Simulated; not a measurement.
# InGa3N4: the cost of one run

Program: an electronic-structure code. Level of theory: DFT PBE, scalar-relativistic, plane waves, PAW, unless a step names another level. These are calculated values, not measurements.

## Step 1: The starting structure

It takes space group P-43m (No. 215, cubic). Conventional cell: a = 4.673 Å, b = 4.673 Å, c = 4.673 Å, α = 90.00°, β = 90.00°, γ = 90.00°. In (site symmetry -43m) is surrounded by 4 N at 2.14 Å. Ga (site symmetry -42m) is surrounded by 4 N at 1.99 Å. Around N (site symmetry 3m) lie 3 Ga at 1.99 Å and 1 In at 2.14 Å.

Structure file:

```cif
data_structure
_symmetry_space_group_name_H-M 'P-43m'
_symmetry_Int_Tables_number 215
_cell_length_a 4.6734
_cell_length_b 4.6734
_cell_length_c 4.6734
_cell_angle_alpha 90.000
_cell_angle_beta 90.000
_cell_angle_gamma 90.000
_cell_volume 102.07
loop_
_atom_site_label
_atom_site_type_symbol
_atom_site_symmetry_multiplicity
_atom_site_Wyckoff_symbol
_atom_site_fract_x
_atom_site_fract_y
_atom_site_fract_z
_atom_site_occupancy
In1 In 1 b 0.50000 0.50000 0.50000 1
Ga1 Ga 3 d 0.50000 0.00000 0.00000 1
N1 N 4 e 0.76415 0.23585 0.76415 1
```

The cell was relaxed beforehand at this level, from a generated guess; it is a trial structure. At a tolerance of 0.02 Å it has space group P-43m (No. 215); it has 12.76 Å³/atom, an uncorrected energy of -0.25 eV/atom over the elements and, on its mesh, gap 0.84 eV.

## Step 2: Band edges anywhere in the zone

input.yaml

```yaml
crystal:
  lattice:
    - [4.6733612, 0.0, 0.0]
    - [0.0, 4.6733612, 0.0]
    - [0.0, 0.0, 4.6733612]
  atoms:
    - { symbol: In, position: [0.5, 0.5, 0.5] }
    - { symbol: Ga, position: [0.5, 0.0, 0.0] }
    - { symbol: Ga, position: [0.0, 0.0, 0.5] }
    - { symbol: Ga, position: [0.0, 0.5, 0.0] }
    - { symbol: "N", position: [0.764151, 0.235849, 0.764151] }
    - { symbol: "N", position: [0.764151, 0.764151, 0.235849] }
    - { symbol: "N", position: [0.235849, 0.235849, 0.235849] }
    - { symbol: "N", position: [0.235849, 0.764151, 0.764151] }
basis:
  ecutwfc: 420
kpoints:
  mp_grid: { grid: [6, 6, 6] }
  band_path: { path: [VBM, CBM], npoints: 2 }
hamiltonian:
  xc: pbe
scf:
  occupations: { method: gaussian, width: 0.02 }
output:
  forces: false
  stress: false
  eigenvalues: true
checkpoint:
  read: start.run
  write: ck
  compress: false
  write_wavefunctions: false
  write_every: 100000
```

The run is started by

```bash
dft run input.yaml --threads 4 --pin off --max-ram 8192MiB --backend cpu --events-out ev --progress --plain --runs-dir out
```

Q: Estimate wall time and peak memory on 4 threads of Arm Neoverse V1, shared host.

About 7.2 s, with a peak of 0.42 GiB.
